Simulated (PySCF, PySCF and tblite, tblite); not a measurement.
**nido-2-CB5H9 (Me for H, site c on C) (C₂H₁₁B₅): a path driven as a shift of bonds, and NMR exchange**

Aim: the barrier and rate of a shift of bonds in nido-2-CB5H9 (Me for H, site c on C) (C₂H₁₁B₅), and what it does to NMR lines.

Computed with tblite 0.8.0 (tight binding) and PySCF 2.14.0 (DFT, with response routines of our own); each step states its level. Atoms count from 0 throughout.

## (1) The starting structure

18 atoms, charge 0, multiplicity 1; geometry from: force field or distance geometry start.

Bonds of the start (Å): B1–B3 1.79, B1–B4 1.84, B1–H10 1.18, B1–H15 1.33, B2–B3 1.86, B2–B4 1.75, B2–B5 1.79, B2–H11 1.16, B2–H16 1.33, B2–H17 1.31, B3–B4 1.75, B3–H12 1.18, B3–H15 1.30, B3–H16 1.31, B4–B5 1.85, B4–H13 1.17, B5–H14 1.16, B5–H17 1.34, C0–B1 1.52, C0–B4 1.79, C0–B5 1.51, C0–C6 1.51, C6–H7 1.08, C6–H8 1.09 and more.

## (2) GFN2-xTB relaxation, start minimum

The job: settings as JSON, then the geometry in Å.

```
{"job": {"xc": "GFN2-xTB", "basis": "xTB", "kind": "relax"}, "charge": 0, "multiplicity": 1}
C     -0.657000    -0.670100    -0.052600
B     -0.888400     0.551400     0.819700
B      1.284200     0.962300    -0.949300
B      0.369100     1.770600     0.456700
B      0.862700     0.088800     0.505400
B      0.371700    -0.563800    -1.150200
C     -1.238400    -2.008100     0.334500
H     -2.184600    -2.157100    -0.170500
H     -1.423000    -2.075700     1.410000
H     -0.582300    -2.830100     0.059800
H     -1.530500     0.559700     1.808800
H      2.344000     1.188400    -1.373200
H      0.712900     2.627900     1.191900
H      1.574200    -0.457600     1.253300
H      0.765500    -1.452800    -1.791100
H     -0.912300     1.761600     0.257800
H      0.689800     2.140800    -0.759200
H      0.433700     0.570100    -1.863500
```

Run with:

```console
OMP_NUM_THREADS=1 python ens_run.py task.json out
```

This one command runs the whole study; its stages follow in the order run.

Log:

```text
step      E/eV     max force
  0    -435.16147    0.379
  1    -435.16872    0.124
  2    -435.17024    0.080
  3    -435.17087    0.070
  4    -435.17139    0.050
  5    -435.17164    0.032
  6    -435.17179    0.025
  7    -435.17186    0.017
  8    -435.17189    0.017
  9    -435.17191    0.010
 10    -435.17192    0.008
 11    -435.17194    0.008
 12    -435.17195    0.007
 13    -435.17195    0.006
 14    -435.17195    0.003
 15    -435.17196    0.003
 16    -435.17196    0.002
```

The energy fell by 0.010 eV, and the atoms moved 0.01 Å (root mean square).

## (3) Relaxed scan, to the middle

The job: settings as JSON, then the geometry in Å.

```
{"job": {"xc": "GFN2-xTB", "basis": "xTB", "coordinate": [["d", [15, 3], 1], ["d", [10, 3], -1]], "kind": "drive"}, "charge": 0, "multiplicity": 1}
C     -0.665326    -0.666905    -0.051044
B     -0.883921     0.547138     0.830197
B      1.274782     0.966968    -0.951631
B      0.369665     1.763068     0.467861
B      0.863158     0.090405     0.499289
B      0.376900    -0.562076    -1.146736
C     -1.238455    -2.010930     0.339189
H     -2.191035    -2.161286    -0.172166
H     -1.425048    -2.072626     1.410231
H     -0.577694    -2.828416     0.054865
H     -1.529740     0.561111     1.810136
H      2.347982     1.192320    -1.373213
H      0.716831     2.626796     1.184533
H      1.570008    -0.456677     1.257024
H      0.768762    -1.459583    -1.793449
H     -0.910010     1.760828     0.246146
H      0.689511     2.138082    -0.760392
H      0.434898     0.578079    -1.862495
```

Log:

```text
point  coordinate     E/eV
  0     -1.170     -435.14628
  1     -1.014     -435.08000
  2     -0.846     -435.00127
  3     -0.675     -434.94237
  4     -0.510     -434.89361
  5     -0.350     -434.83736
  6     -0.193     -434.76258
  7     -0.037     -434.66222
```

The highest point is number 7, 11.2 kcal/mol above the first.

## (4) Relaxed scan, from the middle, back

The job: settings as JSON, then the geometry in Å.

```
{"job": {"xc": "GFN2-xTB", "basis": "xTB", "coordinate": [["d", [15, 3], 1], ["d", [10, 3], -1]], "kind": "drive"}, "charge": 0, "multiplicity": 1}
C     -0.597961    -0.674026    -0.075056
B     -0.919504     0.732511     0.671341
B      1.305164     1.042640    -0.918249
B      0.593923     1.681360     0.606134
B      0.819269     0.046798     0.484662
B      0.359585    -0.543445    -1.224438
C     -1.195946    -1.969694     0.385073
H     -2.182606    -2.089729    -0.065399
H     -1.323908    -1.990220     1.466113
H     -0.591613    -2.825657     0.082617
H     -1.300771     0.675577     1.773860
H      2.365354     1.216717    -1.398558
H      0.966019     2.517197     1.333753
H      1.373303    -0.538604     1.334920
H      0.783186    -1.399049    -1.906115
H     -1.676742     1.302198    -0.089819
H      0.754817     2.175135    -0.657240
H      0.424531     0.631082    -1.797510
```

Log:

```text
point  coordinate     E/eV
  0     -0.215     -434.77571
  1     -0.361     -434.84265
  2     -0.508     -434.89376
  3     -0.659     -434.93844
  4     -0.815     -434.99025
  5     -0.971     -435.05956
  6     -1.118     -435.12667
  7     -1.257     -435.16584
```

## (5) Relaxed scan, from the middle, on

job is that of step 4.

Log:

```text
point  coordinate     E/eV
  0      0.078     -434.56707
  1      0.228     -434.41466
  2      0.380     -434.22958
  3      0.536     -434.01766
  4      0.699     -433.79039
  5      0.945     -434.02047
  6      1.105     -434.09913
  7      1.248     -434.34566
```

The highest point is number 4, 17.9 kcal/mol above the first.

## (6) Nudged elastic band, leg 1

The job: settings as JSON, then the geometry in Å.

```
{"job": {"xc": "GFN2-xTB", "basis": "xTB", "kind": "neb"}, "charge": 0, "multiplicity": 1}
C     -0.670011    -0.667825    -0.049447
B     -0.884277     0.541553     0.839354
B      1.265295     0.971010    -0.951965
B      0.367230     1.759760     0.476102
B      0.861094     0.086789     0.496704
B      0.366960    -0.557594    -1.149896
C     -1.240875    -2.014281     0.336216
H     -2.192932    -2.164731    -0.176256
H     -1.428037    -2.080225     1.406980
H     -0.578358    -2.829641     0.049534
H     -1.524414     0.550462     1.823104
H      2.336359     1.199344    -1.377512
H      0.718340     2.620496     1.194535
H      1.571692    -0.464870     1.247620
H      0.756734    -1.452433    -1.801829
H     -0.913555     1.758249     0.262369
H      0.679205     2.140212    -0.752449
H      0.421722     0.585322    -1.860987
```

Log:

```text
image   E - E0 / eV
  0       0.0000
  1       0.3358
  2       0.9387
  3       1.5800
  4       1.0998
  5       1.0393
  6       0.8249
```

The highest point is number 3, 36.4 kcal/mol above the first.

## (7) Saddle search, leg 1

The job: settings as JSON, then the geometry in Å.

```
{"job": {"xc": "GFN2-xTB", "basis": "xTB", "kind": "saddle"}, "charge": 0, "multiplicity": 1}
C     -0.538008    -0.617988    -0.175175
B     -1.003350     0.777888     0.621839
B      1.416382     1.103898    -0.717029
B      0.189615     1.826043     0.432595
B      0.734103     0.072252     0.575888
B      0.275178    -0.561755    -1.413943
C     -1.227572    -1.887481     0.283162
H     -2.218937    -1.961567    -0.164196
H     -1.347638    -1.910287     1.366174
H     -0.664329    -2.771583    -0.016074
H     -0.406306     0.731894     1.754123
H      2.563520     0.868584    -0.869077
H      0.514599     2.798292     1.000116
H      1.381321    -0.501275     1.370129
H      0.613970    -1.447718    -2.101212
H     -2.142378     0.718573     0.912586
H      1.174731     2.221470    -1.074043
H      0.685099     0.540760    -1.785864
```

Log:

```text
step      E/eV     max force
  0    -433.59198   0.0541
  1    -433.60720   0.0939
  2    -433.63111   0.1638
  3    -433.61566   0.1134
  4    -433.62542   0.1361
  5    -433.63547   0.1508
  6    -433.64485   0.1481
  7    -433.65741   0.1158
  8    -433.67481   0.1235
  9    -433.69061   0.1613
 10    -433.70344   0.0786
 11    -433.71279   0.0439
 12    -433.71441   0.0244
 13    -433.71452   0.0245
 14    -433.71450   0.0130
 15    -433.71456   0.0042
 16    -433.71457   0.0000
lowest wavenumbers (cm-1): -627.1 137.1 176.0 255.1 294.0 317.7
```

Point group C1; 1 imaginary mode, 627i cm⁻¹, carried by H10, H15, B1. Steps downhill from it reached both ends.

## (8) DFT refinement, start: PBE0-D3(BJ)/def2-SVP

The job: settings as JSON, then the geometry in Å.

```
{"job": {"xc": "PBE0", "basis": "def2-SVP", "kind": "refine"}, "charge": 0, "multiplicity": 1}
C     -0.665326    -0.666905    -0.051044
B     -0.883921     0.547138     0.830197
B      1.274782     0.966968    -0.951631
B      0.369665     1.763068     0.467861
B      0.863158     0.090405     0.499289
B      0.376900    -0.562076    -1.146736
C     -1.238455    -2.010930     0.339189
H     -2.191035    -2.161286    -0.172166
H     -1.425048    -2.072626     1.410231
H     -0.577694    -2.828416     0.054865
H     -1.529740     0.561111     1.810136
H      2.347982     1.192320    -1.373213
H      0.716831     2.626796     1.184533
H      1.570008    -0.456677     1.257024
H      0.768762    -1.459583    -1.793449
H     -0.910010     1.760828     0.246146
H      0.689511     2.138082    -0.760392
H      0.434898     0.578079    -1.862495
```

Log:

```text
step      E/eV     max force
  0     -5624.14008   1.3307
  1     -5624.29850   0.4766
  2     -5624.32302   0.1594
  3     -5624.32651   0.0787
  4     -5624.32714   0.0508
  5     -5624.32728   0.0281
  6     -5624.32739   0.0164
  7     -5624.32742   0.0058
```

Wall time 99 s (1 thread of Arm Neoverse V2, shared host); peak memory 0.62 GiB.

Gain 0.187 eV; displacement 0.05 Å root mean square.

**DFT refinement, saddle of leg 1: PBE0-D3(BJ)/def2-SVP**

The job: settings as JSON, then the geometry in Å.

```
{"job": {"xc": "PBE0", "basis": "def2-SVP", "kind": "refine"}, "charge": 0, "multiplicity": 1}
C     -0.579794    -0.604887    -0.184528
B     -0.902992     0.761841     0.658267
B      1.396682     1.045921    -0.767300
B      0.248384     1.868995     0.311414
B      0.798344     0.042574     0.549979
B      0.443795    -0.615392    -1.258579
C     -1.338801    -1.843567     0.229795
H     -2.313682    -1.854201    -0.259725
H     -1.509928    -1.872929     1.305689
H     -0.815709    -2.755199    -0.060975
H     -0.351314     0.527379     1.763850
H      2.526971     1.227017    -1.040980
H      0.613645     2.774962     0.971875
H      1.464486    -0.517908     1.338883
H      0.879669    -1.539255    -1.836086
H     -2.025254     0.789598     1.023042
H      0.691917     2.096378    -0.931928
H      0.773582     0.468671    -1.812691
```

Log:

```text
step      E/eV     max force
  0     -5621.69733   1.8144
  1     -5621.91902   0.7640
  2     -5621.99132   0.3739
  3     -5622.01831   0.3944
  4     -5622.04476   0.4626
  5     -5622.06048   0.6233
  6     -5622.06717   0.4604
  7     -5622.05343   0.6976
  8     -5622.06356   0.6698
  9     -5622.08560   0.1778
 10     -5622.07270   0.3298
 11     -5622.08738   0.1914
 12     -5622.08258   0.2076
 13     -5622.08865   0.0979
 14     -5622.08312   0.3578
 15     -5622.08858   0.0764
 16     -5622.08634   0.2101
 17     -5622.08913   0.0550
 18     -5622.08948   0.0371
 19     -5622.08961   0.0611
 20     -5622.09005   0.0404
 21     -5622.09019   0.0186
 22     -5622.09017   0.0744
 23     -5622.09053   0.0226
 24     -5622.09115   0.0294
```

It took 5.3 min on 1 thread of Arm Neoverse V2, shared host; peak memory 0.61 GiB.

Why it failed: The run ended before it met its thresholds. Numbers from the part that failed are no properties of the molecule.

## (9) Shieldings, start: PBE0/pcSseg-1

The job: settings as JSON, then the geometry in Å.

```
{"job": {"kind": "nmr", "xc": "PBE0", "basis": "pcSseg-1", "pop": false}, "charge": 0, "multiplicity": 1}
C     -0.665326    -0.666905    -0.051044
B     -0.883921     0.547138     0.830197
B      1.274782     0.966968    -0.951631
B      0.369665     1.763068     0.467861
B      0.863158     0.090405     0.499289
B      0.376900    -0.562076    -1.146736
C     -1.238455    -2.010930     0.339189
H     -2.191035    -2.161286    -0.172166
H     -1.425048    -2.072626     1.410231
H     -0.577694    -2.828416     0.054865
H     -1.529740     0.561111     1.810136
H      2.347982     1.192320    -1.373213
H      0.716831     2.626796     1.184533
H      1.570008    -0.456677     1.257024
H      0.768762    -1.459583    -1.793449
H     -0.910010     1.760828     0.246146
H      0.689511     2.138082    -0.760392
H      0.434898     0.578079    -1.862495
```

Log:

```text
coarse grid: 14424 points
cycle   1  E = -206.6934544082  dE =  1.178e+00  |g| = 4.155e-01  |ddm| = 3.702e+00
cycle   2  E = -206.6698417822  dE =  2.361e-02  |g| = 5.158e-01  |ddm| = 1.139e+00
cycle   3  E = -206.7490850022  dE = -7.924e-02  |g| = 8.445e-02  |ddm| = 6.788e-01
cycle   4  E = -206.7506455423  dE = -1.561e-03  |g| = 3.659e-02  |ddm| = 1.083e-01
cycle   5  E = -206.7509977320  dE = -3.522e-04  |g| = 8.679e-03  |ddm| = 4.332e-02
cycle   6  E = -206.7510190332  dE = -2.130e-05  |g| = 1.922e-03  |ddm| = 1.032e-02
cycle   7  E = -206.7510200462  dE = -1.013e-06  |g| = 3.414e-04  |ddm| = 2.237e-03
final grid: 137552 points
cycle   8  E = -206.7827026917  dE = -4.878e-05  |g| = 8.335e-03  |ddm| = 4.944e-02
cycle   9  E = -206.7826942884  dE =  8.403e-06  |g| = 1.009e-02  |ddm| = 1.966e-02
cycle  10  E = -206.7827230400  dE = -2.875e-05  |g| = 1.368e-03  |ddm| = 1.101e-02
cycle  11  E = -206.7827235588  dE = -5.188e-07  |g| = 2.326e-04  |ddm| = 1.517e-03
cycle  12  E = -206.7827235712  dE = -1.239e-08  |g| = 1.021e-04  |ddm| = 3.458e-04
cycle  13  E = -206.7827235743  dE = -3.182e-09  |g| = 1.354e-05  |ddm| = 1.311e-04
cycle  14  E = -206.7827235744  dE = -4.940e-11  |g| = 3.674e-06  |ddm| = 1.970e-05
converged SCF energy = -206.7827235744

GIAO shielding tensors (ppm)
atom      isotropic    diamagn.    paramagn.     s11        s22        s33       span
  0 C       45.013     266.576    -221.563    -54.263    -11.464    200.766    255.029
  1 B       87.946     200.707    -112.761     48.943     83.756    131.141     82.198
  2 B      113.648     200.199     -86.552     85.871    118.846    136.226     50.355
  3 B      113.572     200.202     -86.630     85.741    118.768    136.207     50.466
  4 B      156.710     205.965     -49.255    140.012    146.145    183.975     43.963
  5 B       87.942     200.702    -112.760     48.949     83.788    131.088     82.139
  6 C      160.648     245.455     -84.807    144.832    151.093    186.020     41.188
  7 H       29.059      28.571       0.488     25.619     25.747     35.811     10.192
  8 H       29.387      29.787      -0.400     24.245     28.438     35.479     11.234
  9 H       29.382      29.787      -0.405     24.228     28.445     35.472     11.244
 10 H       26.845      31.750      -4.905     23.575     27.006     29.955      6.381
 11 H       27.997      29.280      -1.283     23.832     25.937     34.223     10.391
 12 H       27.993      29.282      -1.289     23.829     25.935     34.213     10.384
 13 H       32.687      31.667       1.020     26.573     27.313     44.175     17.602
 14 H       26.846      31.747      -4.901     23.574     27.001     29.963      6.389
 15 H       34.612      31.995       2.617     28.098     35.384     40.353     12.256
 16 H       32.655      29.786       2.869     29.241     32.783     35.941      6.701
 17 H       34.608      31.989       2.619     28.101     35.375     40.346     12.245
```

Run time: 18 s. Hardware: 1 thread of Arm Neoverse V2, shared host; peak memory 0.81 GiB.

This run: HOMO -7.85 eV, LUMO -0.57 eV; dipole 1.49 D.

## (10) Shieldings, saddle of leg 1: PBE0/pcSseg-1

The job: settings as JSON, then the geometry in Å.

```
{"job": {"kind": "nmr", "xc": "PBE0", "basis": "pcSseg-1", "pop": false}, "charge": 0, "multiplicity": 1}
C     -0.579794    -0.604887    -0.184528
B     -0.902992     0.761841     0.658267
B      1.396682     1.045921    -0.767300
B      0.248384     1.868995     0.311414
B      0.798344     0.042574     0.549979
B      0.443795    -0.615392    -1.258579
C     -1.338801    -1.843567     0.229795
H     -2.313682    -1.854201    -0.259725
H     -1.509928    -1.872929     1.305689
H     -0.815709    -2.755199    -0.060975
H     -0.351314     0.527379     1.763850
H      2.526971     1.227017    -1.040980
H      0.613645     2.774962     0.971875
H      1.464486    -0.517908     1.338883
H      0.879669    -1.539255    -1.836086
H     -2.025254     0.789598     1.023042
H      0.691917     2.096378    -0.931928
H      0.773582     0.468671    -1.812691
```

Log:

```text
coarse grid: 14424 points
cycle   1  E = -206.6003234849  dE =  1.143e+00  |g| = 4.248e-01  |ddm| = 3.714e+00
cycle   2  E = -206.5722309832  dE =  2.809e-02  |g| = 5.358e-01  |ddm| = 1.138e+00
cycle   3  E = -206.6560602279  dE = -8.383e-02  |g| = 1.214e-01  |ddm| = 7.219e-01
cycle   4  E = -206.6598421699  dE = -3.782e-03  |g| = 3.205e-02  |ddm| = 1.442e-01
cycle   5  E = -206.6601070490  dE = -2.649e-04  |g| = 9.132e-03  |ddm| = 4.295e-02
cycle   6  E = -206.6601303481  dE = -2.330e-05  |g| = 2.534e-03  |ddm| = 1.372e-02
cycle   7  E = -206.6601323485  dE = -2.000e-06  |g| = 3.523e-04  |ddm| = 3.807e-03
final grid: 137552 points
cycle   8  E = -206.6932173514  dE = -5.662e-05  |g| = 8.722e-03  |ddm| = 4.853e-02
cycle   9  E = -206.6932028024  dE =  1.455e-05  |g| = 1.137e-02  |ddm| = 2.235e-02
cycle  10  E = -206.6932400456  dE = -3.724e-05  |g| = 1.584e-03  |ddm| = 1.275e-02
cycle  11  E = -206.6932407109  dE = -6.653e-07  |g| = 3.086e-04  |ddm| = 1.846e-03
cycle  12  E = -206.6932407318  dE = -2.090e-08  |g| = 1.394e-04  |ddm| = 4.859e-04
cycle  13  E = -206.6932407378  dE = -5.982e-09  |g| = 2.419e-05  |ddm| = 1.838e-04
cycle  14  E = -206.6932407379  dE = -1.560e-10  |g| = 8.467e-06  |ddm| = 3.706e-05
converged SCF energy = -206.6932407379

GIAO shielding tensors (ppm)
atom      isotropic    diamagn.    paramagn.     s11        s22        s33       span
  0 C       -5.930     266.101    -272.031   -152.413    -46.984    181.609    334.022
  1 B      128.862     198.610     -69.748     97.100    118.242    171.244     74.143
  2 B       89.254     200.807    -111.552     58.381     85.203    124.179     65.798
  3 B       61.941     199.657    -137.717    -18.690     65.962    138.550    157.240
  4 B      125.495     202.861     -77.366    110.542    130.705    135.239     24.697
  5 B       78.845     199.454    -120.609      5.336    111.805    119.394    114.059
  6 C      155.550     245.852     -90.301    137.886    147.937    180.828     42.942
  7 H       29.097      28.773       0.323     25.543     26.528     35.219      9.676
  8 H       29.709      30.171      -0.462     25.067     29.481     34.579      9.512
  9 H       28.973      29.668      -0.694     24.311     27.673     34.937     10.626
 10 H       30.476      29.186       1.291     24.734     29.411     37.284     12.550
 11 H       27.092      28.906      -1.814     24.021     25.346     31.909      7.888
 12 H       25.812      30.035      -4.222     23.472     25.265     28.699      5.227
 13 H       30.537      31.901      -1.364     26.328     27.175     38.108     11.780
 14 H       26.707      31.457      -4.750     24.126     25.180     30.815      6.689
 15 H       27.051      29.293      -2.242     23.962     27.905     29.285      5.322
 16 H       32.223      30.391       1.832     24.364     33.237     39.069     14.705
 17 H       29.888      32.721      -2.833     22.638     30.939     36.087     13.449
```

Wall time 17 s (1 thread of Arm Neoverse V2, shared host); peak memory 0.81 GiB.

Key values: HOMO -7.33 eV, LUMO -2.43 eV; dipole 1.00 D.

(Part 1 of 2 ends here.)
